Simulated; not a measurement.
# Sn2Mo: the cost of one run

Method: DFT PBE, scalar-relativistic, plane waves, PAW.

**1. The structure to begin with**

It takes space group Fm-3m (No. 225, cubic). The conventional cell has a = 6.323 Å, b = 6.323 Å, c = 6.323 Å, α = 90.00°, β = 90.00°, γ = 90.00°. Around Sn (site symmetry -43m) lie 4 Mo at 2.74 Å. Mo (site symmetry m-3m) is surrounded by 8 Sn at 2.74 Å.

Structure file:

```cif
data_structure
_symmetry_space_group_name_H-M 'Fm-3m'
_symmetry_Int_Tables_number 225
_cell_length_a 6.3229
_cell_length_b 6.3229
_cell_length_c 6.3229
_cell_angle_alpha 90.000
_cell_angle_beta 90.000
_cell_angle_gamma 90.000
_cell_volume 252.78
loop_
_atom_site_label
_atom_site_type_symbol
_atom_site_symmetry_multiplicity
_atom_site_Wyckoff_symbol
_atom_site_fract_x
_atom_site_fract_y
_atom_site_fract_z
_atom_site_occupancy
Sn1 Sn 8 c 0.25000 0.75000 0.75000 1
Mo1 Mo 4 a 0.00000 0.00000 0.00000 1
```

A structure generator made this guess: species swapped into a database cell of DyH2 (Fm-3m, No. 225), with Mo on the Dy sites and Sn on the H sites. The dimensions are guesses.

**2. The guess as it stands, on a coarse mesh**

input.yaml reads:

```yaml
crystal:
  lattice:
    - [0.0, 3.16143379, 3.16143379]
    - [3.16143379, 0.0, 3.16143379]
    - [3.16143379, 3.16143379, 0.0]
  atoms:
    - { symbol: Sn, position: [0.25, 0.25, 0.25] }
    - { symbol: Sn, position: [0.75, 0.75, 0.75] }
    - { symbol: Mo, position: [0.0, 0.0, 0.0] }
basis:
  ecutwfc: 420
kpoints:
  mp_grid: { grid: [6, 6, 6] }
hamiltonian:
  xc: pbe
scf:
  occupations: { method: gaussian, width: 0.1 }
  lower_state_search: "off"
output:
  forces: true
  stress: true
  eigenvalues: true
```

Started as:

```bash
$ dft run input.yaml --threads 1 --pin off --max-ram 2048MiB --backend cpu --events-out ev --progress --plain --runs-dir out
```

What time and memory should one allow on 1 thread of Arm Neoverse V2, shared host?

About 1.5 s, with a peak of 0.32 GiB.
